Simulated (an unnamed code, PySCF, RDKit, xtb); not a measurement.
**Solving BN3H4, step by step**

Task: start from the formula BN3H4, draw up candidate structures, narrow them down in stages, and characterise the one that lies lowest at 400 K.

Plan: many cheap relaxations first (GFN2-xTB), then density-functional screening, relaxation at BLYP-D3(BJ)/def2-SVP, vibrations and a final energy. The numbers are computed, not measured.

9 further runs of the same task are left out: 9 set aside as unsound or not needed.

**1. Possible bonding patterns**

All bonding patterns within simple valence rules are listed by program: one Lewis structure each, at most two rings and one unusual centre or charged pair. O–O, O–halogen and N–halogen bonds and N–N–N chains are not drawn. That gives 18 candidates.

c007 [NH3+][B-]1=NN1; c023 N[B@@H-]1N=[NH+]1; c129 N=NBN; c320 [NH3+][BH-]1N=N1; c374 N=BNN; c426 N/B=N/N; c487 [NH-]/[NH+]=B\N; c555 NB1NN1; c581 N/B=N\N; c665 N=B[N-][NH3+]; c668 N[B-]1=N[NH2+]1; c783 N#[B-][NH2+]N; c784 N=B[NH2+][NH-]; c799 N#[N+][BH2-]N; c811 N=[BH-][NH+]=N; c840 N=[B-]1N[NH2+]1; c864 [NH-]/[NH+]=B/N; c939 [N-]=[NH+]BN.

Candidates are built by distance geometry, with a force field where one applies, in up to four conformers (letters a to d). 3 starts with atoms placed at random are added, to find patterns that the rules miss.

**2. Cheap relaxation of all starts**

All 30 starts are relaxed the same way. One of them, c784a (enumerated, embedded by distance geometry and UFF), in full:

The input, start.xyz:

```xyz
8
c784a
B      1.302370    -3.051414    -0.240348
N      2.153450    -2.547810    -1.279002
N      2.206228    -2.815863     1.472280
N      2.204339    -1.602238     2.137660
H      2.502144    -1.567991    -1.307454
H      3.098708    -3.340338     1.738101
H      1.437271    -3.375402     1.914431
H      2.712751    -0.944616     1.491906
```

Launch:

```sh
xtb start.xyz --gfn 2 --opt
```

Output, cut to the lines that bear on the results:

```text
* xtb version 6.7.1
[...]
          :  # basis functions                  20          :
[...]
          :  # electrons                        22          :
[...]
          :  Hamiltonian                  GFN2-xTB          :
[...]
          :  net charge                          0          :
          :  unpaired electrons                  0          :
[...]
   *** convergence criteria satisfied after 16 iterations ***
[...]
   *** GEOMETRY OPTIMIZATION CONVERGED AFTER 42 ITERATIONS ***
[...]
   *** convergence criteria satisfied after 3 iterations ***
[...]
         ::                     SUMMARY                     ::
         :::::::::::::::::::::::::::::::::::::::::::::::::::::
         :: total energy             -12.003024662377 Eh    ::
         :: gradient norm              0.000967368198 Eh/a0 ::
         :: HOMO-LUMO gap              5.978420792537 eV    ::
         ::.................................................::
         :: SCC energy               -12.170391624008 Eh    ::
         :: -> isotropic ES            0.048967184892 Eh    ::
         :: -> anisotropic ES          0.005996375682 Eh    ::
         :: -> anisotropic XC          0.015440023504 Eh    ::
         :: -> dispersion             -0.002995354387 Eh    ::
         :: repulsion energy           0.167366961631 Eh    ::
         :: add. restraining           0.000000000000 Eh    ::
         :: total charge               0.000000000000 e     ::
         :::::::::::::::::::::::::::::::::::::::::::::::::::::
[...]
        11        2.0000           -0.3541048              -9.6357 (HOMO)
        12                         -0.1344019              -3.6573 (LUMO)
[...]
     #   Z          covCN         q      C6AA      α(0)
     1   5 B        1.684     0.286    36.063    12.655
     2   7 N        1.702    -0.399    31.187     8.256
     3   7 N        2.700    -0.261    26.775     7.685
     4   7 N        2.678    -0.186    25.044     7.432
     5   1 H        0.861     0.159     1.342     1.814
     6   1 H        0.860     0.136     1.503     1.920
     7   1 H        0.860     0.137     1.494     1.914
     8   1 H        0.860     0.129     1.549     1.950
[...]
     #   Z sym  total        # sym  WBO       # sym  WBO       # sym  WBO
 ---------------------------------------------------------------------------
     1   5 B    3.517 --     2 N    2.262     4 N    1.215
     2   7 N    3.332 --     1 B    2.262     5 H    0.955
     3   7 N    2.991 --     4 N    1.022     7 H    0.966     6 H    0.966
     4   7 N    3.285 --     1 B    1.215     3 N    1.022     8 H    0.947
     5   1 H    0.975 --     2 N    0.955
     6   1 H    0.982 --     3 N    0.966
     7   1 H    0.981 --     3 N    0.966
     8   1 H    0.983 --     4 N    0.947
 ---------------------------------------------------------------------------
[...]
molecular dipole:
                 x           y           z       tot (Debye)
 q only:       -0.066       0.121       0.614
   full:       -0.069       0.375       1.149       3.078
molecular quadrupole (traceless):
[...]
          | TOTAL ENERGY              -12.003024662377 Eh   |
          | GRADIENT NORM               0.000967368198 Eh/α |
          | HOMO-LUMO GAP               5.978420792537 eV   |
           -------------------------------------------------
[...]
```

**3. The minima found**

30 of the 30 relaxations converged; 12 ended on a minimum already found. 18 distinct structures remain:

```
label             start             SMILES after     spin  energy (kcal/mol)        note
c426a             drawn                  N/B=N/N  singlet                0.0            
c555a             drawn                   NB1NN1  singlet                3.2            
c374a             drawn                    N=BNN  singlet                4.0            
c374b             drawn                    N=BNN  singlet                6.7            
c129d  drawn and random                    N=NBN  singlet                9.3            
c799a             drawn            N#[N+][BH2-]N  singlet               15.2            
c668a             drawn          N[B-]1=N[NH2+]1  singlet               23.5            
c023a             drawn        N[B@@H-]1N=[NH+]1  singlet               34.6            
c939c             drawn             [N-]=[NH+]BN  singlet               36.6            
c811b             drawn           N=[BH-][NH+]=N  singlet               38.7            
c939b             drawn             [N-]=[NH+]BN  singlet               38.8            
c864a             drawn          [NH-]/[NH+]=B/N  singlet               40.5            
c811a             drawn           N=[BH-][NH+]=N  singlet               42.9            
c320a             drawn         [NH3+][BH-]1N=N1  singlet               43.9            
 c276            random  [H]/B=N/[H].[H]/N=N\[H]  singlet               47.9  fell apart
c665b             drawn            N=B[N-][NH3+]  singlet               54.9            
c783a             drawn            N#[B-][NH2+]N  singlet               69.1            
c007a             drawn          [NH3+][B-]1=NN1  singlet               70.2
```

**4. Second filter: single points**

A choice of the minima (the low ones first, few conformers of a pattern, up to a cap) and the lowest that fell apart get a single point at r2SCAN-D4/def2-SVP on the tight-binding geometry, and one at HF/STO-3G for comparison. The lowest singlets are also tried as triplets at the same geometry (label ending in t). The first, c426a:

The input, input.yaml:

```yaml
crystal:
  periodic: [false, false, false]
  atoms:
    - {symbol: B, position_ang: [1.059179, 0.401031, 0.508484]}
    - {symbol: "N", position_ang: [2.236801, -0.196400, 0.935999]}
    - {symbol: "N", position_ang: [0.009437, 0.977341, 0.153371]}
    - {symbol: "N", position_ang: [-1.162497, 1.441540, -0.389884]}
    - {symbol: H, position_ang: [2.412189, -0.398148, 1.904399]}
    - {symbol: H, position_ang: [3.070098, -0.166870, 0.376221]}
    - {symbol: H, position_ang: [-1.880828, 0.717678, -0.344036]}
    - {symbol: H, position_ang: [-1.477980, 2.249067, 0.148445]}
basis:
  gaussian: {orbitals: def2-SVP}
hamiltonian: {xc: {name: r2SCAN}, dispersion: d4}
scf: {lower_state_search: off}
output: {orbitals: {seedname: orbitals}}
```

Launch:

```sh
dft run input.yaml --threads 1 --pin off --max-ram 2610MiB --events-out events.jsonl --progress --plain --runs-dir runs
```

Output, cut to the lines that bear on the results:

```text
Warning: RAYON_NUM_THREADS=1 ignored (pool sized by the plan → 1); use --threads N
Functional definition: r2SCAN
  name "r2SCAN"
[...]
902 factors; their error is unknown
[...]
mean field -5204.16728255 eV, -191.2496201224 hartree, gradient 7.6e-6 eV, S^2 0.000000; 0 other end points of the search recorded, 0 dependent functions left out
reference -5204.16729195 eV, -191.2496204681 hartree; 15, 15 occupied and 61, 61 virtual orbitals, 902 factors
Total energy: -5204.19375550 eV, -191.2505929852 hartree
Checks for a lower state left out: stability, starts, cluster_reference, orbital_swaps, neighbouring_geometries, increment
```

It took 3.6 s on 1 thread of Intel Xeon at 2.50GHz (Skylake/Cascade Lake), shared host; peak memory 0.11 GiB.

Relative energies in kcal/mol, each column from its lowest structure that stays in one piece:

```csv
label,SMILES,spin,GFN2-xTB,HF/STO-3G,r2SCAN-D4/def2-SVP
c555a,NB1NN1,singlet,3.2,0.0,0.0
c799a,N#[N+][BH2-]N,singlet,15.2,15.9,4.1
c426a,N/B=N/N,singlet,0.0,11.9,8.2
c374a,N=BNN,singlet,4.0,15.5,9.5
c374b,N=BNN,singlet,6.7,16.2,11.1
c129d,N=NBN,singlet,9.3,15.4,11.9
c668a,N[B-]1=N[NH2+]1,singlet,23.5,15.1,14.2
c276,[H]/B=N/[H].[H]/N=N\[H],singlet,47.9,77.4,59.5
c799at,N#[N+][BH2-]N,triplet,–,–,93.0
c426at,N/B=N/N,triplet,–,–,127.6
c555at,NB1NN1,triplet,–,–,135.0
```

**5. Relaxing the best candidates**

6 candidates are relaxed at BLYP-D3(BJ)/def2-SVP (chosen among the lowest in one piece). The first, c555a:

The input, input.yaml:

```yaml
crystal:
  periodic: [false, false, false]
  atoms:
    - {symbol: B, position_ang: [0.192945, -0.925623, 0.867025]}
    - {symbol: N, position_ang: [0.416594, 0.247059, 0.183650]}
    - {symbol: N, position_ang: [-0.746818, -1.827788, 1.424314]}
    - {symbol: N, position_ang: [0.737353, -2.063892, 1.512313]}
    - {symbol: H, position_ang: [-0.318476, 0.886387, -0.059811]}
    - {symbol: H, position_ang: [1.327386, 0.540177, -0.120871]}
    - {symbol: H, position_ang: [-1.140460, -1.695222, 2.347336]}
    - {symbol: H, position_ang: [0.994306, -2.898896, 1.000990]}
basis:
  gaussian:
    orbitals: def2-SVP
scf:
  lower_state_search: off
relax:
  f_tol: 0.003
hamiltonian:
  xc: {name: BLYP}
  dispersion: d3bj
```

Launch:

```sh
dft run input.yaml --threads 1 --pin off --max-ram 2610MiB --events-out events.jsonl --progress --plain --runs-dir runs
```

Output, cut to the lines that bear on the results:

```text
Warning: RAYON_NUM_THREADS=1 ignored (pool sized by the plan → 1); use --threads N
[...]
Functional definition: BLYP
  name "BLYP"
[...]
902 factors; their error is unknown
[...]
mean field -5205.70239120 eV, -191.3060343249 hartree, gradient 5.8e-6 eV, S^2 0.000000; 0 other end points of the search recorded, 0 dependent functions left out
[...]
reference -5205.70269075 eV, -191.3060453332 hartree; 15, 15 occupied and 61, 61 virtual orbitals, 902 factors
relax step   1: F+E_penalty+E_count = -5205.94399726 eV  Δ(F+E_penalty+E_count) = +0.000e0 eV  max|allowed force component| = 1.415e0 eV/Å  Δτ_max = 0.0000 Å  (16 SCF iters, accepted)
[...]
relax step   7: F+E_penalty+E_count = -5206.08094963 eV  Δ(F+E_penalty+E_count) = -2.577e-4 eV  max|allowed force component| = 7.679e-3 eV/Å  Δτ_max = 0.0056 Å  (22 SCF iters, accepted)
[...]
relax step   8: F+E_penalty+E_count = -5206.08095055 eV  Δ(F+E_penalty+E_count) = -9.229e-7 eV  max|allowed force component| = 2.314e-3 eV/Å  Δτ_max = 0.0008 Å  (13 SCF iters, accepted)
Total energy: -5206.08124980 eV, -191.3199571214 hartree
Atom 0 at     0.185935    -0.951734     0.885166 Å, force    -0.001299     0.000705    -0.000252 eV/Å
Atom 1 at     0.413673     0.235323     0.189482 Å, force     0.001468    -0.000072    -0.000556 eV/Å
Atom 2 at    -0.803310    -1.856964     1.402119 Å, force     0.000381    -0.000344    -0.002314 eV/Å
Atom 3 at     0.786198    -2.072039     1.555889 Å, force    -0.000288     0.001645     0.001713 eV/Å
Atom 4 at    -0.335121     0.877288    -0.070896 Å, force    -0.000092    -0.000318     0.000816 eV/Å
Atom 5 at     1.343474     0.536117    -0.103113 Å, force    -0.000307    -0.000176    -0.000340 eV/Å
Atom 6 at    -1.132649    -1.633645     2.353957 Å, force     0.001064    -0.000962     0.001054 eV/Å
Atom 7 at     1.004630    -2.872144     0.942342 Å, force    -0.000928    -0.000478    -0.000120 eV/Å
Dipole moment:     0.090774     0.472817    -0.277289 e Å
Checks for a lower state left out: stability, starts, cluster_reference, orbital_swaps, neighbouring_geometries, increment
```

Wall time 34 s (1 thread of Intel Xeon at 2.50GHz (Skylake/Cascade Lake), shared host); peak memory 0.11 GiB.

Energy change by step (eV): 0.0000, -0.0741, -0.1240, -0.1217, -0.1315, -0.1367, -0.1370, -0.1370.

After the run. Bond lengths: B1–N2 1.395 Å, B1–N3 1.437 Å, B1–N4 1.437 Å, N2–H5 1.020 Å, N2–H6 1.020 Å, N3–H7 1.032 Å, N4–H8 1.032 Å. Angles: N2–B1–N3 145.9°, N2–B1–N4 145.9°, N3–B1–N4 68.2°, B1–N2–H5 122.9°, B1–N2–H6 122.9°, B1–N3–H7 114.5°, B1–N4–H8 114.5°, H5–N2–H6 114.2°. A long bond or contact: N3–N4 1.611 Å.

**6. The relaxed candidates**

```
label     spin  r2SCAN-D4/def2-SVP (kcal/mol)  BLYP-D3(BJ)/def2-SVP, relaxed (kcal/mol)     time                 note
c799a  singlet                            4.1                                       0.0  4.2 min  fell apart (BN.N#N)
c555a  singlet                            0.0                                      29.5     34 s                     
c129d  singlet                           11.9                                      34.6     57 s                     
c426a  singlet                            8.2                                      35.0     51 s                     
c374a  singlet                            9.5                                      36.0     60 s                     
c374b  singlet                           11.1                                      37.6     60 s
```

c799a: Bond lengths: N2–N3 1.112 Å, B1–N4 1.396 Å, B1–H5 1.215 Å, B1–H6 1.214 Å, N4–H7 1.022 Å, N4–H8 1.022 Å. Angles: B1–N4–H7 123.0°, B1–N4–H8 123.4°, N4–B1–H5 118.9°, N4–B1–H6 119.3°, H7–N4–H8 113.6°, H5–B1–H6 121.7°.

c555a: Bond lengths: B1–N2 1.395 Å, B1–N3 1.437 Å, B1–N4 1.437 Å, N2–H5 1.020 Å, N2–H6 1.020 Å, N3–H7 1.032 Å, N4–H8 1.032 Å. Angles: N2–B1–N3 145.9°, N2–B1–N4 145.9°, N3–B1–N4 68.2°, B1–N2–H5 122.9°, B1–N2–H6 122.9°, B1–N3–H7 114.5°, B1–N4–H8 114.5°, H5–N2–H6 114.2°. A long bond or contact: N3–N4 1.611 Å.

c129d: Bond lengths: B1–N3 1.432 Å, N2–N3 1.242 Å, B1–N4 1.413 Å, N2–H5 1.071 Å, B1–H6 1.214 Å, N4–H7 1.021 Å, N4–H8 1.019 Å. Angles: B1–N3–N2 143.9°, N3–B1–N4 122.1°, N3–B1–H6 116.3°, N4–B1–H6 121.1°, N3–N2–H5 110.6°, B1–N4–H7 123.7°, B1–N4–H8 122.0°, H7–N4–H8 113.7°.

c426a: Bond lengths: B1–N2 1.404 Å, B1–N3 1.262 Å, N3–N4 1.358 Å, N2–H5 1.020 Å, N2–H6 1.020 Å, N4–H7 1.032 Å, N4–H8 1.032 Å. Angles: N2–B1–N3 178.4°, B1–N3–N4 175.1°, B1–N2–H5 122.4°, B1–N2–H6 122.0°, N3–N4–H7 110.9°, N3–N4–H8 111.0°, H5–N2–H6 113.4°, H7–N4–H8 107.1°.

**7. Harmonic analysis of the finalists**

The lowest few in one piece go on as finalists (c799a, c374a, c374b drop out). Harmonic vibrations at BLYP-D3(BJ)/def2-SVP test each finalist and give the zero-point energy and the thermal terms. The first, c555a:

The input, input.yaml:

```yaml
crystal:
  periodic: [false, false, false]
  atoms:
    - {symbol: B, position_ang: [0.185935, -0.951734, 0.885166]}
    - {symbol: N, position_ang: [0.413673, 0.235323, 0.189482]}
    - {symbol: N, position_ang: [-0.803310, -1.856964, 1.402119]}
    - {symbol: "N", position_ang: [0.786198, -2.072039, 1.555889]}
    - {symbol: H, position_ang: [-0.335121, 0.877288, -0.070896]}
    - {symbol: H, position_ang: [1.343474, 0.536117, -0.103113]}
    - {symbol: H, position_ang: [-1.132649, -1.633645, 2.353957]}
    - {symbol: H, position_ang: [1.004630, -2.872144, 0.942342]}
basis:
  gaussian:
    orbitals: def2-SVP
total_charge: 0
hamiltonian:
  xc: {name: BLYP}
  dispersion: d3bj
scf:
  lower_state_search: off
phonons: {}
```

Launch:

```sh
dft run input.yaml --threads 1 --pin off --max-ram 2610MiB --events-out events.jsonl --progress --plain --runs-dir runs
```

Output, cut to the lines that bear on the results:

```text
Warning: RAYON_NUM_THREADS=1 ignored (pool sized by the plan → 1); use --threads N
[... 2 set-up lines as earlier in the session ...]
[...]
902 factors; their error is unknown
[...]
mean field -5205.83956362 eV, -191.3110753183 hartree, gradient 4.3e-6 eV, S^2 0.000000; 0 other end points of the search recorded, 0 dependent functions left out
[...]
reference -5205.83986257 eV, -191.3110863045 hartree; 15, 15 occupied and 61, 61 virtual orbitals, 902 factors
[...]
902 factors; their error is unknown
mean field -5205.83946825 eV, -191.3110718133 hartree, gradient 2.1e-6 eV, S^2 0.000000; 0 other end points of the search recorded, 0 dependent functions left out
[...]
reference -5205.83976718 eV, -191.3110827991 hartree; 15, 15 occupied and 61, 61 virtual orbitals, 902 factors
[...]
902 factors; their error is unknown
[...]
Atom 1 at     0.413673     0.235323     0.189482 Å, force     0.001468    -0.000051    -0.000566 eV/Å
Atom 2 at    -0.803310    -1.856964     1.402119 Å, force     0.000404    -0.000333    -0.002319 eV/Å
Atom 3 at     0.786198    -2.072039     1.555889 Å, force    -0.000305     0.001641     0.001699 eV/Å
Atom 4 at    -0.335121     0.877288    -0.070896 Å, force    -0.000097    -0.000316     0.000816 eV/Å
Atom 5 at     1.343474     0.536117    -0.103113 Å, force    -0.000304    -0.000180    -0.000340 eV/Å
Atom 6 at    -1.132649    -1.633645     2.353957 Å, force     0.001056    -0.000964     0.001062 eV/Å
Atom 7 at     1.004630    -2.872144     0.942342 Å, force    -0.000925    -0.000470    -0.000112 eV/Å
Dipole moment:     0.090774     0.472818    -0.277289 e Å
Vibrations: 325.07 362.90 396.96 513.77 556.64 776.80 844.62 872.78 890.81 976.54 1160.91 1223.13 1492.87 1658.07 3360.67 3364.65 3496.50 3589.82 cm⁻¹, zero-point energy 1.603334 eV
Checks for a lower state left out: stability, starts, cluster_reference, orbital_swaps, neighbouring_geometries, increment
```

It took 2.1 min on 1 thread of Intel Xeon at 2.50GHz (Skylake/Cascade Lake), shared host; peak memory 0.14 GiB.

**8. Zero-point energy and free-energy terms**

At 400 K and 1 atm, ideal gas, rigid rotor and harmonic oscillator:

| label | SMILES | spin | point group | lowest mode (cm⁻¹) | zero-point (kcal/mol) | G − E (kcal/mol) |
| --- | --- | --- | --- | --- | --- | --- |
| c555a | NB1NN1 | singlet | C2 | 325 | 37.0 | 13.3 |
| c129d | N=NBN | singlet | C1 | 126 | 35.2 | 10.2 |
| c426a | N/B=N/N | singlet | C1 | 64 | 36.5 | 10.5 |

Chiral structures get −RT ln 2 for their mirror image.

**9. Energies at the top level**

Single points at CCSD(T)/def2-TZVP on the refined geometries decide the order.

c555a, CCSD(T)/def2-TZVP:

input.yaml, as its differences from that of step 7:

```diff
@@ -13,9 +13,5 @@
   gaussian:
-    orbitals: def2-SVP
-total_charge: 0
-hamiltonian:
-  xc: {name: BLYP}
-  dispersion: d3bj
-scf:
-  lower_state_search: off
-phonons: {}
+    orbitals: def2-TZVP
+correlation:
+  method: ccsd_t
+  frozen_orbitals: {"N": 1, B: 1, H: 0}
```

Launch:

```sh
dft run input.yaml --threads 1 --pin off --max-ram 2610MiB --events-out events.jsonl --progress --plain --runs-dir runs
```

Output, cut to the lines that bear on the results:

```text
Warning: RAYON_NUM_THREADS=1 ignored (pool sized by the plan → 1); use --threads N
Functional definition: HF
  name "HF"
[...]
991 factors; integrals over basis functions are off by at most 1.1e-3 eV
[...]
mean field -5181.98497193 eV, -190.4344352430 hartree, gradient 3.7e-6 eV, S^2 0.000000; 0 other end points of the search recorded, 0 dependent functions left out
4 core orbitals not correlated: weight in the atoms' cores, before any rotation towards them, 1.000 or more for the frozen orbitals, at most 0.000 for the correlated occupied ones
reference -5181.98497193 eV, -190.4344352430 hartree; 11, 11 occupied and 133, 133 virtual orbitals, 991 factors
second order -19.40908191 eV of doubles, -0.00000000 eV of singles
cycle   1  -19.34161963 eV  change    6.7e-2 eV  update   9.5e-2
[...]
cycle  10  -19.93349625 eV  change    1.3e-5 eV  update   1.2e-5
perturbative correction -0.88464366 eV, -0.0325100550 hartree
Total energy: -5202.80311185 eV, -191.1994877739 hartree
```

Wall time 63 s (1 thread of Intel Xeon at 2.50GHz (Skylake/Cascade Lake), shared host); peak memory 1 GiB.

**10. c129d at CCSD(T)/def2-TZVP**

The input, input.yaml:

```yaml
crystal:
  periodic: [false, false, false]
  atoms:
    - symbol: B
      position_ang: [-0.290471, -0.842407, 0.694281]
    - symbol: "N"
      position_ang: [-1.212786, 0.807489, -1.008360]
    - symbol: N
      position_ang: [-0.658139, 0.361093, 0.009860]
    - symbol: "N"
      position_ang: [-1.148017, -1.468931, 1.625857]
    - symbol: H
      position_ang: [-1.567975, 0.008074, -1.625609]
    - symbol: H
      position_ang: [0.850355, -1.225691, 0.534541]
    - symbol: H
      position_ang: [-2.096166, -1.148309, 1.826967]
    - symbol: H
      position_ang: [-0.817109, -2.193417, 2.262027]
basis:
  gaussian:
    orbitals: def2-TZVP
correlation:
  method: ccsd_t
  frozen_orbitals: {"N": 1, B: 1, H: 0}
```

Launch:

```sh
dft run input.yaml --threads 1 --pin off --max-ram 2610MiB --events-out events.jsonl --progress --plain --runs-dir runs
```

Output, cut to the lines that bear on the results:

```text
Warning: RAYON_NUM_THREADS=1 ignored (pool sized by the plan → 1); use --threads N
[... 2 set-up lines as earlier in the session ...]
[...]
996 factors; integrals over basis functions are off by at most 9.1e-4 eV
[...]
mean field -5181.64503360 eV, -190.4219427395 hartree, gradient 3.8e-6 eV, S^2 0.000000; 0 other end points of the search recorded, 0 dependent functions left out; unrestricted orbitals would lower it
4 core orbitals not correlated: weight in the atoms' cores, before any rotation towards them, 1.000 or more for the frozen orbitals, at most 0.000 for the correlated occupied ones
reference -5181.64503360 eV, -190.4219427395 hartree; 11, 11 occupied and 133, 133 virtual orbitals, 996 factors
second order -19.11997827 eV of doubles, -0.00000000 eV of singles
cycle   1  -19.13976865 eV  change   -2.0e-2 eV  update   1.0e-1
[...]
cycle  12  -19.80350381 eV  change   -4.1e-6 eV  update   8.6e-6
perturbative correction -0.88787080 eV, -0.0326286501 hartree
Total energy: -5202.33640821 eV, -191.1823367315 hartree
```

Run time: 67 s. Hardware: 1 thread of Intel Xeon at 2.50GHz (Skylake/Cascade Lake), shared host; peak memory 1.1 GiB.

For c129d the log finds that unrestricted Hartree-Fock orbitals lie lower, a sign to watch the closed-shell reference there.

(Part 1 of 2 ends here.)
